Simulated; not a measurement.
# Cu started in the widest void in zincblende InP, 65 atoms, charge +1

Aim: the barrier for an atom's jump, from a relaxed start and a climbing-image band; single points by other levels frame it (PBEsol and HSE06).

Program: an electronic-structure code, PAW, plane waves. These are calculated values, not measurements.

**1. The starting cell**

65 atoms (32 In, 32 P, 1 Cu); a = 11.756 Å, b = 11.756 Å, c = 11.756 Å, α = 90.00°, β = 90.00°, γ = 90.00°. All atoms were shaken off their sites by about 0.02 Å along each axis. Defect site 1: (0.375, 0.375, 0.375).

Steps to follow: (2) PBEsol relaxation at the single k point (¼, ¼, ¼), on 1 × NVIDIA GB200 with 8 threads of Arm Neoverse-V2; (3) HSE06 single point at the single k point (¼, ¼, ¼), on 1 × NVIDIA GB200 with 8 threads of Arm Neoverse-V2; (4) PBEsol band at the single k point (¼, ¼, ¼), on 1 × NVIDIA GB200 with 8 threads of Arm Neoverse-V2; (5) HSE06 single point at the single k point (¼, ¼, ¼), on 1 × NVIDIA GB200 with 8 threads of Arm Neoverse-V2.

**2. PBEsol relaxation in the fixed cell**

Contents of in.yaml:

```yaml
crystal:
  lattice:
    - [11.756020, 0.000000, 0.000000]
    - [0.000000, 11.756020, 0.000000]
    - [0.000000, 0.000000, 11.756020]
  atoms:
    - { symbol: In, position: [0.001191, 0.998819, 0.998381] }
    - { symbol: In, position: [0.997646, 0.999752, 0.498208] }
    - { symbol: In, position: [0.000580, 0.499436, 0.001480] }
    - { symbol: In, position: [0.000836, 0.498690, 0.499930] }
    - { symbol: In, position: [0.499425, 0.001447, 0.999849] }
    - { symbol: In, position: [0.500488, 0.997872, 0.500272] }
    - { symbol: In, position: [0.501652, 0.500748, 0.998363] }
    - { symbol: In, position: [0.498837, 0.498192, 0.500271] }
    - { symbol: In, position: [0.252211, 0.250191, 0.997562] }
    - { symbol: In, position: [0.247988, 0.252119, 0.500741] }
    - { symbol: In, position: [0.249144, 0.751305, 0.001007] }
    - { symbol: In, position: [0.250120, 0.748595, 0.500048] }
    - { symbol: In, position: [0.749319, 0.247028, 0.002792] }
    - { symbol: In, position: [0.750736, 0.250286, 0.501582] }
    - { symbol: In, position: [0.751491, 0.752848, 0.003030] }
    - { symbol: In, position: [0.748558, 0.750581, 0.498754] }
    - { symbol: In, position: [0.250163, 0.001016, 0.249751] }
    - { symbol: In, position: [0.250050, 0.000183, 0.747795] }
    - { symbol: In, position: [0.252918, 0.499971, 0.250778] }
    - { symbol: In, position: [0.249919, 0.501500, 0.750179] }
    - { symbol: In, position: [0.748399, 0.999532, 0.252330] }
    - { symbol: In, position: [0.749541, 0.000588, 0.745394] }
    - { symbol: In, position: [0.753128, 0.500514, 0.249618] }
    - { symbol: In, position: [0.750802, 0.496872, 0.748768] }
    - { symbol: In, position: [0.001383, 0.251332, 0.249988] }
    - { symbol: In, position: [0.000716, 0.247988, 0.748341] }
    - { symbol: In, position: [0.001231, 0.751638, 0.249162] }
    - { symbol: In, position: [0.999752, 0.750103, 0.749106] }
    - { symbol: In, position: [0.500040, 0.247928, 0.253222] }
    - { symbol: In, position: [0.499149, 0.251004, 0.749075] }
    - { symbol: In, position: [0.501643, 0.749025, 0.247462] }
    - { symbol: In, position: [0.499765, 0.749338, 0.752179] }
    - { symbol: P, position: [0.125978, 0.126776, 0.123092] }
    - { symbol: P, position: [0.123923, 0.125722, 0.625333] }
    - { symbol: P, position: [0.122887, 0.624047, 0.123952] }
    - { symbol: P, position: [0.123538, 0.625446, 0.624948] }
    - { symbol: P, position: [0.621211, 0.122554, 0.126831] }
    - { symbol: P, position: [0.627030, 0.124075, 0.624567] }
    - { symbol: P, position: [0.624734, 0.625206, 0.123149] }
    - { symbol: P, position: [0.623615, 0.626503, 0.624692] }
    - { symbol: P, position: [0.375087, 0.377752, 0.123815] }
    - { symbol: P, position: [0.379520, 0.373631, 0.623640] }
    - { symbol: P, position: [0.376225, 0.876960, 0.125943] }
    - { symbol: P, position: [0.375703, 0.875287, 0.624948] }
    - { symbol: P, position: [0.874596, 0.376917, 0.125059] }
    - { symbol: P, position: [0.873490, 0.370426, 0.622046] }
    - { symbol: P, position: [0.876292, 0.875116, 0.125184] }
    - { symbol: P, position: [0.872521, 0.872445, 0.623769] }
    - { symbol: P, position: [0.376670, 0.127036, 0.375466] }
    - { symbol: P, position: [0.374852, 0.125813, 0.875695] }
    - { symbol: P, position: [0.373646, 0.623828, 0.378020] }
    - { symbol: P, position: [0.374823, 0.624715, 0.875662] }
    - { symbol: P, position: [0.877737, 0.125334, 0.377954] }
    - { symbol: P, position: [0.877940, 0.125452, 0.875923] }
    - { symbol: P, position: [0.876620, 0.625570, 0.373302] }
    - { symbol: P, position: [0.874333, 0.623895, 0.873346] }
    - { symbol: P, position: [0.122974, 0.372312, 0.375227] }
    - { symbol: P, position: [0.121014, 0.374158, 0.876840] }
    - { symbol: P, position: [0.126193, 0.878934, 0.373436] }
    - { symbol: P, position: [0.125392, 0.874004, 0.872814] }
    - { symbol: P, position: [0.625915, 0.373484, 0.373441] }
    - { symbol: P, position: [0.625031, 0.375035, 0.876431] }
    - { symbol: P, position: [0.625651, 0.874455, 0.375794] }
    - { symbol: P, position: [0.626320, 0.872218, 0.874321] }
    - { symbol: Cu, position: [0.375228, 0.373935, 0.377680] }
  symmetry: { detect: false }
kpoints:
  mp_grid: { grid: [1, 1, 1], shift: [0.25, 0.25, 0.25] }
hamiltonian:
  xc: pbesol
total_charge: 1
scf:
  occupations: { method: fermi_dirac, width: 0.01 }
relax:
  f_tol: 0.03
  max_steps: 80
  escape_saddle: false
  adjacent_minimum: "off"
output:
  forces: true
  eigenvalues: true
  populations: true
  charged_corrections: { epsilon: 12.5 }
```

Command:

```bash
$ dft run in.yaml --threads 8 --pin off --max-ram 118750MiB --runs-dir r --events-out ev --progress --plain --backend cuda --devices 0, --max-vram 170GiB
```

The runs that follow: HSE06 on the final geometry; The band; Single point with HSE06.

**Question.** What will these runs give? Wanted: for each run, top filled to lowest empty.

**Answer**, as computed:

| level | time | top filled to lowest empty (eV) |
| --- | --- | --- |
| PBEsol, relaxation | 14 s (GPU) | 1.49 |
| HSE06 | 29 s (GPU) | 2.40 |
| HSE06, at the band's top | 29 s (GPU) | 2.31 |

```
                   quantity                              value
                 relaxation  16 recorded steps, 1.50 eV gained
              largest shift                      1.88 Å (Cu65)
barrier forwards, backwards                      0.67, 0.67 eV
                       jump                       Cu by 3.73 Å
            band iterations                                 12
    top less start by HSE06                            0.73 eV
```

The relaxation lowers the energy by 1.50 eV; the largest shift is 1.88 Å (Cu65). The PBEsol barrier is 0.67 eV forwards and 0.67 eV back, about 26 times kT at 300 K, without charge corrections. The cell's size and k points aren't converged for it. The program's check left the order of the top open. On the same two geometries HSE06 gives 0.73 eV. At the same k points, PBEsol gives a spacing 0.91 eV smaller than the 2.40 eV of HSE06. In a defect cell this spacing can involve defect levels, so it need not be the gap.
